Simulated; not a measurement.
# Si3Sn: a trial structure relaxed

Aim: relax a trial structure of Si3Sn and see where it ends.

Method: DFT PBE, scalar-relativistic, plane waves, PAW.

## 1. The structure to begin with

The structure is tetragonal, space group P4/mmm (No. 123). Conventional cell: a = 2.964 Å, b = 2.964 Å, c = 8.384 Å, α = 90.00°, β = 90.00°, γ = 90.00°. Si (site symmetry 4mm) has 8 Si at 2.96 Å and 4 Sn at 2.96 Å as nearest neighbours. Si (site symmetry 4/mmm) is surrounded by 12 Si at 2.96 Å. Sn (site symmetry 4/mmm) has 4 Sn at 2.96 Å and 8 Si at 2.96 Å as nearest neighbours.

Structure file:

```
CELL_PARAMETERS angstrom
2.96411 0.00000 0.00000
0.00000 2.96411 0.00000
0.00000 0.00000 8.38378
ATOMIC_POSITIONS crystal
Si 0.00000 0.00000 0.75000
Si 0.50000 0.50000 0.00000
Si 0.00000 0.00000 0.25000
Sn 0.50000 0.50000 0.50000
```


## 2. Probe: one point on a coarse mesh

File input.yaml:

```yaml
crystal:
  lattice:
    - [2.96411378, 0.0, 0.0]
    - [0.0, 2.96411378, 0.0]
    - [0.0, 0.0, 8.38377983]
  atoms:
    - { symbol: Si, position: [0.0, 0.0, 0.75] }
    - { symbol: Si, position: [0.5, 0.5, 0.0] }
    - { symbol: Si, position: [0.0, 0.0, 0.25] }
    - { symbol: Sn, position: [0.5, 0.5, 0.5] }
basis:
  ecutwfc: 420
kpoints:
  mp_grid: { grid: [6, 6, 2] }
hamiltonian:
  xc: pbe
scf:
  occupations: { method: gaussian, width: 0.1 }
  lower_state_search: "off"
output:
  forces: true
  stress: true
  eigenvalues: true
```

Started as:

```sh
$ dft run input.yaml --threads 1 --pin off --max-ram 2560MiB --backend cpu --events-out ev --progress --plain --runs-dir out
```

The log of the run (excerpt; [...] marks lines left out):

```text
Warning: RAYON_NUM_THREADS=1 ignored (pool sized by the plan → 1); use --threads N
[...]
Pseudopotentials: kind: paw
Pseudopotential: Si, paw, valence charge 4, recommended cutoff 420 eV (normal), Si.paw
Pseudopotential: Sn, paw, valence charge 14, recommended cutoff 420 eV (normal), Sn.paw
Functional definition: PBE
[...]
Crystal: 4 atoms, lattice volume = 73.660 Å³
Basis set: ecut = 420 eV, 1401 PW (Γ), exchange–correlation on 40×40×120 points (8 copies of the dense FFT grid, shifted against one another)
Bands: 17, of which v1, the nominal top of the filled ones, is band 13 counted from 1 (12 counted from 0)
Symmetry: 16 space group operations
Space group: P4/mmm (ITA 123), of the structure as read, at distance tolerance 4.2e-5 Å
[...]
SCF converged after 6 iterations
Free energy (F): -7928.675025 eV
[...]
E sigma→0 (E₀):  -7928.663965 eV
Entropy (-TS):   -0.022120 eV (-5.530 meV/atom)
Fermi energy:    10.121789 eV
[...]
--- Forces (eV/Å), atoms counted from 1 ---
  atom   1  Si     0.00000000     0.00000000     1.27270944
  atom   2  Si    -0.00000000    -0.00000000     0.00000000
  atom   3  Si     0.00000000     0.00000000    -1.27270944
  atom   4  Sn     0.00000000     0.00000000     0.00000000
[...]
--- Stress (GPa, compression-positive) ---
        4.480080       0.000000       0.000000
        0.000000       4.480080       0.000000
        0.000000       0.000000      -4.452262
  P = ⅓ Tr σ = 1.5026 GPa (15.026 kbar)
--- Band table (eV; the first three rows and the last of 20) ---
[... band rows left out ...]
[...]
```

Run time: 4.6 s. Hardware: 1 thread of Intel Xeon at 2.50GHz (Skylake/Cascade Lake), shared host; peak memory 0.35 GiB.

Read-out: pressure 1.5 GPa, largest force 1.27 eV/Å, gap on this mesh none (metal). A guess like this is first relaxed loosely on the coarse mesh.

## 3. A loose first relaxation

Changes to input.yaml since step 2:

```diff
@@ -23 +23,6 @@
   eigenvalues: true
+relax:
+  adjacent_minimum: "off"
+  f_tol: 0.04
+  max_steps: 70
+  cell: { stress_tol: 0.4 }
```

Started as:

```sh
$ dft run input.yaml --threads 1 --pin off --max-ram 2560MiB --backend cpu --events-out ev --progress --plain --runs-dir out
```

The log of the run:

```text
Warning: RAYON_NUM_THREADS=1 ignored (pool sized by the plan → 1); use --threads N
Engine: dft, x86_64-unknown-linux-gnu
[... 4 set-up lines as earlier in the session ...]
  parameter kappa = 0.804
  parameter beta = 0.06672455060314922
  exchange = pbe_x(kappa = kappa, mu = beta*pi^2/3)
  correlation = pbe_c(beta = beta)
Crystal: 4 atoms, lattice volume = 73.660 Å³
Basis set: ecut = 420 eV, 1401 PW (Γ), exchange–correlation on 40×40×120 points (8 copies of the dense FFT grid, shifted against one another)
Bands: 17, of which v1, the nominal top of the filled ones, is band 13 counted from 1 (12 counted from 0)
[... 2 set-up lines as earlier in the session ...]
k-points: 20 of 72
Non-local potential: Si, projectors of the file, l = 0: 2, l = 1: 2, l = 2: 2
Non-local potential: Sn, projectors of the file, l = 0: 2, l = 1: 2, l = 2: 2, l = 3: 2
PAW form: soft (Blöchl's): semilocal exchange-correlation on the pseudo side does not see the compensation charge
PAW one-centre angular grid: Si, 110 points (default); XC on 64 Gauss nodes
PAW one-centre angular grid: Sn, 590 points (default); XC on 64 Gauss nodes
Initial density: superposition of atomic densities (neutral atoms: chi_scale 0, normalization atom), corrected by the library's trained network
Initial wavefunctions: pseudopotential atomic-orbital guess
Functional: x = pbe(κ = 0.804, μ = 0.2195149727645171), c = pbe(β = 0.06672455060314922)
SCF iter   1: F=—  HF=-7928.677456 eV  |F-HF|=—  |Δ(HF+E_count)|=         —  Δρ=2.40e-3  dr2=1.98e-2  ethr=1.77e-3  ⟨swp⟩=6.5  Hψ=4268  notcnv=0  defer=2
automatic band count: the SCF goes on with 21 bands, as 17 were too few: the levels above may hold too much charge
preconditioner: auto → Kerker (q_TF=auto, 2.294 Å⁻¹)  [metal: Δε(μ)=0.005 eV  Ē_g=15.162 eV  σ=0.100 eV  W_gap=0.03  n_scr=18 (ndim 8)  ℏωp=22.1 eV  f_vac=0.000  D(μ)=4.56/eV (n_scr^D=48)]
SCF iter   2: F=—  HF=-7928.675553 eV  |F-HF|=—  |Δ(HF+E_count)|=   1.90e-3  Δρ=1.24e-3  dr2=5.79e-3  ethr=7.62e-5  ⟨swp⟩=1.1  Hψ=582  notcnv=0  defer=2
SCF iter   3: F=—  HF=-7928.674998 eV  |F-HF|=—  |Δ(HF+E_count)|=   5.55e-4  Δρ=2.30e-4  dr2=4.93e-5  ethr=2.23e-5  ⟨swp⟩=1.6  Hψ=400  notcnv=0  defer=2
SCF iter   4: F=—  HF=-7928.675026 eV  |F-HF|=—  |Δ(HF+E_count)|=   2.81e-5  Δρ=7.33e-5  dr2=9.32e-6  ethr=1.90e-7  ⟨swp⟩=2.0  Hψ=618  notcnv=0  defer=2
SCF iter   5: F=—  HF=-7928.675025 eV  |F-HF|=—  |Δ(HF+E_count)|=   1.15e-6  Δρ=2.96e-5  dr2=4.70e-7  ethr=3.58e-8  ⟨swp⟩=2.0  Hψ=559  notcnv=0  defer=2
SCF iter   6: F=-7928.675025 eV  HF=-7928.675025 eV  |F-HF|=9.71e-9  |Δ(HF+E_count)|=   1.36e-7  Δρ=3.73e-6  dr2=1.84e-8  ethr=3.85e-10  ⟨swp⟩=8.7  Hψ=2077  notcnv=0
SCF 1 converged in 6 iterations: F = -7928.675025 eV  dr2 = 1.84e-8
relax step   1: F+E_penalty+E_count = -7928.67502519 eV  Δ(F+E_penalty+E_count) = +0.000e0 eV  max|allowed force component| = 1.273e0 eV/Å  Δτ_max = 0.0000 Å  P = +1.503 GPa  Ω = 73.660 Å³  (6 SCF iters, dr2 threshold 1.00e-7 eV, accepted)
Crystal: 4 atoms, lattice volume = 74.831 Å³
Basis set: ecut = 420 eV, 1435 PW (Γ), exchange–correlation on 40×40×120 points (8 copies of the dense FFT grid, shifted against one another)
Bands: 21, of which v1, the nominal top of the filled ones, is band 13 counted from 1 (12 counted from 0)
Initial density: handed on by an earlier stage of this run
Initial wavefunctions: those handed on with the density
iter 1 solved again at ethr=1.13e-3 eV; its pass at ethr=3.10e-3 eV (dr2=2.95e-1 eV) is discarded
SCF iter   1: F=—  HF=-7929.246918 eV  |F-HF|=—  |Δ(HF+E_count)|=         —  Δρ=7.03e-3  dr2=2.95e-1  ethr=1.13e-3  ⟨swp⟩=1.1  Hψ=2707  notcnv=0
preconditioner: auto → Kerker (q_TF=auto, 2.288 Å⁻¹)  [metal: Δε(μ)=0.059 eV  Ē_g=15.064 eV  σ=0.100 eV  W_gap=0.32  n_scr=16 (ndim 8)  ℏωp=21.9 eV  f_vac=0.000  D(μ)=3.70/eV (n_scr^D=30)]
SCF iter   2: F=—  HF=-7929.224932 eV  |F-HF|=—  |Δ(HF+E_count)|=   2.20e-2  Δρ=3.95e-3  dr2=7.08e-2  ethr=1.13e-3  ⟨swp⟩=1.0  Hψ=420  notcnv=0
SCF iter   3: F=—  HF=-7929.218281 eV  |F-HF|=—  |Δ(HF+E_count)|=   6.65e-3  Δρ=9.21e-4  dr2=6.96e-4  ethr=2.72e-4  ⟨swp⟩=1.1  Hψ=424  notcnv=0
SCF iter   4: F=—  HF=-7929.218319 eV  |F-HF|=—  |Δ(HF+E_count)|=   3.81e-5  Δρ=1.45e-4  dr2=1.64e-5  ethr=2.68e-6  ⟨swp⟩=1.9  Hψ=492  notcnv=0
SCF iter   5: F=—  HF=-7929.218376 eV  |F-HF|=—  |Δ(HF+E_count)|=   5.63e-5  Δρ=3.40e-5  dr2=9.01e-7  ethr=6.29e-8  ⟨swp⟩=2.0  Hψ=640  notcnv=0
SCF iter   6: F=-7929.218375 eV  HF=-7929.218375 eV  |F-HF|=1.64e-8  |Δ(HF+E_count)|=   8.78e-8  Δρ=1.02e-5  dr2=9.24e-8  ethr=1.54e-9  ⟨swp⟩=6.6  Hψ=1929  notcnv=0
SCF 2 converged in 6 iterations: F = -7929.218375 eV  dr2 = 9.24e-8
relax step   2: F+E_penalty+E_count = -7929.21837544 eV  Δ(F+E_penalty+E_count) = -5.434e-1 eV  max|allowed force component| = 9.199e-1 eV/Å  Δτ_max = 0.1950 Å  P = -2.527 GPa  Ω = 74.831 Å³  energy of the carried Pulay correction = -2.654e-4 eV  (6 SCF iters, dr2 threshold 4.00e-7 eV, accepted)
Crystal: 4 atoms, lattice volume = 70.872 Å³
Basis set: ecut = 420 eV, 1363 PW (Γ), exchange–correlation on 40×40×120 points (8 copies of the dense FFT grid, shifted against one another)
iter 1 solved again at ethr=1.53e-3 eV; its pass at ethr=3.10e-3 eV (dr2=3.97e-1 eV) is discarded
SCF iter   1: F=—  HF=-7929.701613 eV  |F-HF|=—  |Δ(HF+E_count)|=         —  Δρ=8.12e-3  dr2=4.00e-1  ethr=1.53e-3  ⟨swp⟩=1.1  Hψ=2673  notcnv=0
preconditioner: auto → Kerker (q_TF=auto, 2.308 Å⁻¹)  [metal: Δε(μ)=0.027 eV  Ē_g=15.365 eV  σ=0.100 eV  W_gap=0.15  n_scr=16 (ndim 8)  ℏωp=22.5 eV  f_vac=0.000  D(μ)=3.10/eV (n_scr^D=26)]
SCF iter   2: F=—  HF=-7929.666173 eV  |F-HF|=—  |Δ(HF+E_count)|=   3.54e-2  Δρ=4.50e-3  dr2=1.18e-1  ethr=1.53e-3  ⟨swp⟩=1.0  Hψ=420  notcnv=0
SCF iter   3: F=—  HF=-7929.650991 eV  |F-HF|=—  |Δ(HF+E_count)|=   1.52e-2  Δρ=9.63e-4  dr2=4.05e-3  ethr=4.53e-4  ⟨swp⟩=1.9  Hψ=467  notcnv=0
SCF iter   4: F=—  HF=-7929.650712 eV  |F-HF|=—  |Δ(HF+E_count)|=   2.79e-4  Δρ=2.25e-4  dr2=6.11e-5  ethr=1.56e-5  ⟨swp⟩=1.2  Hψ=559  notcnv=0  defer=1
SCF iter   5: F=—  HF=-7929.650759 eV  |F-HF|=—  |Δ(HF+E_count)|=   4.66e-5  Δρ=7.40e-5  dr2=1.22e-5  ethr=2.35e-7  ⟨swp⟩=2.1  Hψ=621  notcnv=0  defer=2
SCF iter   6: F=-7929.650756 eV  HF=-7929.650756 eV  |F-HF|=6.21e-8  |Δ(HF+E_count)|=   2.20e-6  Δρ=1.25e-5  dr2=1.62e-7  ethr=1.54e-9  ⟨swp⟩=7.4  Hψ=2217  notcnv=0
SCF 3 converged in 6 iterations: F = -7929.650756 eV  dr2 = 1.62e-7
relax step   3: F+E_penalty+E_count = -7929.65075627 eV  Δ(F+E_penalty+E_count) = -4.324e-1 eV  max|allowed force component| = 4.417e-1 eV/Å  Δτ_max = 0.1942 Å  P = +1.005 GPa  Ω = 70.872 Å³  energy of the carried Pulay correction = +6.488e-4 eV  (6 SCF iters, dr2 threshold 4.00e-7 eV, accepted)
[... from here on, the SCF cycles and remarks between the steps are left out ...]
relax step   4: F+E_penalty+E_count = -7929.68519302 eV  Δ(F+E_penalty+E_count) = -3.444e-2 eV  max|allowed force component| = 3.996e-1 eV/Å  Δτ_max = 0.1365 Å  P = +3.482 GPa  Ω = 70.765 Å³  energy of the carried Pulay correction = +6.742e-4 eV  (6 SCF iters, dr2 threshold 4.00e-7 eV, accepted)
relax step   5: F+E_penalty+E_count = -7929.71958003 eV  Δ(F+E_penalty+E_count) = -3.439e-2 eV  max|allowed force component| = 2.294e-1 eV/Å  Δτ_max = 0.0465 Å  P = +0.794 GPa  Ω = 72.534 Å³  energy of the carried Pulay correction = +2.590e-4 eV  (5 SCF iters, dr2 threshold 4.00e-7 eV, accepted)
relax step   6: F+E_penalty+E_count = -7929.73073837 eV  Δ(F+E_penalty+E_count) = -1.116e-2 eV  max|allowed force component| = 4.507e-2 eV/Å  Δτ_max = 0.0285 Å  P = -0.131 GPa  Ω = 73.774 Å³  energy of the carried Pulay correction = -2.607e-5 eV  (5 SCF iters, dr2 threshold 4.00e-7 eV, accepted)
relax step   7: F+E_penalty+E_count = -7929.73337696 eV  Δ(F+E_penalty+E_count) = -2.639e-3 eV  max|allowed force component| = 2.052e-2 eV/Å  Δτ_max = 0.0200 Å  P = +0.316 GPa  Ω = 73.868 Å³  energy of the carried Pulay correction = -4.758e-5 eV  (6 SCF iters, dr2 threshold 1.27e-7 eV, accepted)
relax step   8: F+E_penalty+E_count = -7929.67958594 eV  Δ(F+E_penalty+E_count) = +5.379e-2 eV  max|allowed force component| = 5.494e-1 eV/Å  Δτ_max = 0.1202 Å  P = +1.996 GPa  Ω = 75.616 Å³  energy of the carried Pulay correction = -4.409e-4 eV  (6 SCF iters, dr2 threshold 4.00e-7 eV, rejected (line search))
relax step   9: F+E_penalty+E_count = -7929.73631205 eV  Δ(F+E_penalty+E_count) = -2.935e-3 eV  max|allowed force component| = 4.399e-2 eV/Å  Δτ_max = 0.0135 Å  P = +0.248 GPa  Ω = 74.276 Å³  energy of the carried Pulay correction = -1.400e-4 eV  (8 SCF iters, accepted)
relax step  10: F+E_penalty+E_count = -7929.73677042 eV  Δ(F+E_penalty+E_count) = -4.584e-4 eV  max|allowed force component| = 7.917e-3 eV/Å  Δτ_max = 0.0063 Å  P = -0.012 GPa  Ω = 74.790 Å³  energy of the carried Pulay correction = -2.560e-4 eV  (4 SCF iters, dr2 threshold 4.00e-7 eV, accepted)
Basis set: ecut = 420 eV, 1443 PW (Γ), exchange–correlation on 48×48×108 points (8 copies of the dense FFT grid, shifted against one another)
Initial wavefunctions: pseudopotential atomic-orbital guess (no wavefunctions were taken with the density)
iter 1 solved again at ethr=4.86e-7 eV; its pass at ethr=3.10e-3 eV (dr2=1.26e-4 eV) is discarded
SCF iter   1: F=—  HF=-7929.737183 eV  |F-HF|=—  |Δ(HF+E_count)|=         —  Δρ=3.87e-5  dr2=2.17e-7  ethr=4.86e-7  ⟨swp⟩=2.7  Hψ=3259  notcnv=0
preconditioner: auto → Kerker (q_TF=auto, 2.288 Å⁻¹)  [metal: Δε(μ)=0.101 eV  Ē_g=15.296 eV  σ=0.100 eV  W_gap=0.47  n_scr=16 (ndim 8)  ℏωp=21.9 eV  f_vac=0.000  D(μ)=1.17/eV (n_scr^D=4)]
SCF iter   2: F=—  HF=-7929.737203 eV  |F-HF|=—  |Δ(HF+E_count)|=   2.01e-5  Δρ=2.04e-5  dr2=7.58e-8  ethr=8.36e-10  ⟨swp⟩=2.2  Hψ=683  notcnv=0
SCF iter   3: F=—  HF=-7929.737204 eV  |F-HF|=—  |Δ(HF+E_count)|=   2.67e-7  Δρ=3.66e-6  dr2=1.13e-8  ethr=2.91e-10  ⟨swp⟩=2.1  Hψ=550  notcnv=0
SCF iter   4: F=-7929.737204 eV  HF=-7929.737204 eV  |F-HF|=5.42e-10  |Δ(HF+E_count)|=   3.47e-9  Δρ=1.19e-6  dr2=1.85e-9  ethr=9.85e-12  ⟨swp⟩=3.9  Hψ=1670  notcnv=0
SCF 11 converged in 4 iterations: F = -7929.737204 eV  dr2 = 1.85e-9
relax step  11: F+E_penalty+E_count = -7929.73720372 eV  Δ(F+E_penalty+E_count) = -4.333e-4 eV  max|allowed force component| = 7.931e-3 eV/Å  Δτ_max = 0.0000 Å  P = -0.014 GPa  Ω = 74.790 Å³  stress off target by 2.30e-1 GPa  SCF on the basis re-selected at this cell (its energy is not comparable with the rows above)  (4 SCF iters)
basis re-selected at this cell: Δ(F+E_penalty+E_count) = -4.333e-4 eV, ΔP = -0.003 GPa vs the last step (what re-selecting the basis moved, of the pressure what is left beyond the Pulay correction that the steps carried, after the strain that the cell walked since its last selection, with what the two solves' SCF thresholds leave and, on support functions, any second-order correction that the steps lacked; it is no measure of the basis error at this ecutwfc). The dense FFT grid was sized anew with the basis: this SCF ran on 24×24×54 points, the steps before it on 20×20×60, so part of this shift can come from that change (see relax.cell in the input reference). This SCF's stress stands 2.30e-1 GPa from its target on what of the cell is left free (relax.cell.stress_tol is 4.00e-1 GPa) and its largest allowed force component is 7.93e-3 eV/Å (relax.f_tol is 4.00e-2 eV/Å): within both
SCF converged after 4 iterations
Free energy (F): -7929.737204 eV
Harris-Foulkes:  -7929.737204 eV  (|F-HF|=5.42e-10)
Internal energy: -7929.731361 eV  (E = F + TS)
E sigma→0 (E₀):  -7929.734282 eV
Entropy (-TS):   -0.005843 eV (-1.461 meV/atom)
Fermi energy:    9.913212 eV
--- Per-component energies (eV) ---
  E_band       = -40.190368
  E_kinetic    = 305.365424
  E_local      = -1272.347807  (includes V_loc(G=0)·N_el)
  E_nonlocal   = 44.406059
  E_hartree    = 739.533445
  E_xc         = -549.401640
  E_vxc        = -237.701353  (∫ρ·V_xc dr)
  E_paw        = -5671.446946  (= ΣΔE_a)
  E_vpaw       = -358.978675  (= ΣTr[D̂ρ^β])
  E_aug_tail   = 0.000021  (compensation charges beyond the density's cutoff)
  E_ewald      = -1525.839917
  E_smearing   = -0.005843  (= −TS)
  E_closure    = 0.000000  (closes the sum)
  Σ components = -7929.737204   (vs F -7929.737204, Δ=0.00e0)
--- Forces (eV/Å), atoms counted from 1 ---
  atom   1  Si    -0.00000000     0.00000000    -0.00793075
  atom   2  Si     0.00000000    -0.00000000     0.00000000
  atom   3  Si     0.00000000     0.00000000     0.00793075
  atom   4  Sn     0.00000000     0.00000000     0.00000000
  max |Σ_I F_I| component: 1.73e-18 eV/Å
--- Stress (GPa, compression-positive) ---
        0.093766       0.000000       0.000000
        0.000000       0.093766       0.000000
        0.000000       0.000000      -0.229998
  P = ⅓ Tr σ = -0.0142 GPa (-0.142 kbar)
--- Band table (eV; the first three rows and the last of 20) ---
  k-point 0: bands = ["-11.8184", "-11.6979", "-11.5116", "-11.5116", "-11.4125", "-3.6203", "-0.3106", "-0.2103", "6.3786", "6.6355", "10.3327", "10.3327", "12.9620", "13.1255", "13.5902", "13.5902", "14.6715", "15.4027", "15.4027", "16.3335", "16.9995"]
  k-point 1: bands = ["-11.8184", "-11.6979", "-11.5116", "-11.5116", "-11.4125", "-3.5542", "-1.3156", "1.6553", "3.4547", "10.3602", "10.3602", "10.5719", "11.6846", "13.0740", "13.1360", "13.2565", "13.2565", "16.1587", "16.6025", "16.6025", "16.8981"]
  k-point 2: bands = ["-11.7700", "-11.6574", "-11.5453", "-11.5088", "-11.4391", "-3.1863", "0.1459", "0.2193", "6.4291", "7.0856", "7.2892", "10.2765", "10.7205", "11.8066", "13.4626", "13.9410", "15.2414", "15.8657", "16.7099", "17.0897", "17.0956"]
  k-point 19: bands = ["-11.6654", "-11.6246", "-11.6246", "-11.4988", "-11.2843", "3.6256", "4.2045", "4.2045", "4.3654", "6.0665", "6.5960", "6.7928", "6.7928", "9.4543", "9.4543", "9.6307", "9.6502", "11.8323", "11.8323", "12.0286", "12.0746"]
--- Relaxed structure (10 steps of the walk, 9 accepted, 1 SCFs on fresh bases) ---
  F+E_penalty+E_count = -7929.73720372 eV   max|allowed force component| = 7.931e-3 eV/Å   (the final SCF, on the basis selected at the relaxed cell)
  cell:  # Å, volume = 74.7896 Å³
    - [3.046578065305076, -8.681718034242766e-34, 0.0]
    - [-5.958041788205821e-34, 3.046578065305076, 0.0]
    - [0.0, 0.0, 8.05779948305723]
  atoms:
    - { symbol: Si, position: [4.822355809161623e-36, -7.931506265068458e-36, 0.8153026267777651] }
    - { symbol: Si, position: [0.5, 0.5, -1.0345712263157124e-19] }
    - { symbol: Si, position: [1.0913752620734198e-35, -5.901040661210933e-36, 0.1846973732222347] }
    - { symbol: Sn, position: [0.5, 0.5, 0.49999999999999994] }
```

Wall time 50 s (1 thread of Intel Xeon at 2.50GHz (Skylake/Cascade Lake), shared host); peak memory 0.38 GiB.

Step by step:

| step | E - E(step 1) (eV/cell) | largest force component (eV/Å) | pressure (GPa) | volume (Å³) |
| --- | --- | --- | --- | --- |
| 1 | 0.0000 | 1.2727 | 1.50 | 73.66 |
| 2 | -0.5434 | 0.9199 | -2.53 | 74.83 |
| 3 | -0.9757 | 0.4417 | 1.01 | 70.87 |
| 4 | -1.0102 | 0.3996 | 3.48 | 70.76 |
| 5 | -1.0446 | 0.2294 | 0.79 | 72.53 |
| 6 | -1.0557 | 0.0451 | -0.13 | 73.77 |
| 7 | -1.0584 | 0.0205 | 0.32 | 73.87 |
| 8 | -1.0046 | 0.5494 | 2.00 | 75.62 |
| 9 | -1.0613 | 0.0440 | 0.25 | 74.28 |
| 10 | -1.0617 | 0.0079 | -0.01 | 74.79 |
| 11 | -1.0622 | 0.0079 | -0.01 | 74.79 |

Step 1 is the start. Step 11 repeats the geometry before it on a plane-wave basis chosen anew for that cell, so its energy need not be comparable with the rows above. Step 8 was tried and not accepted.

|  | before | after | change |
| --- | --- | --- | --- |
| a (Å) | 2.964 | 3.047 | +2.8 % |
| b (Å) | 2.964 | 3.047 | +2.8 % |
| c (Å) | 8.384 | 8.058 | -3.9 % |
| volume (Å³/atom) | 18.41 | 18.70 | +1.5 % |
| shortest distance (Å) | 2.964 | 2.618 | -11.7 % |
| space group (0.01 Å) | P4/mmm | P4/mmm | same |

The run keeps the 16 symmetry operations of the start, so it could not have lowered the symmetry.

(Continued in part 2 of 3.)
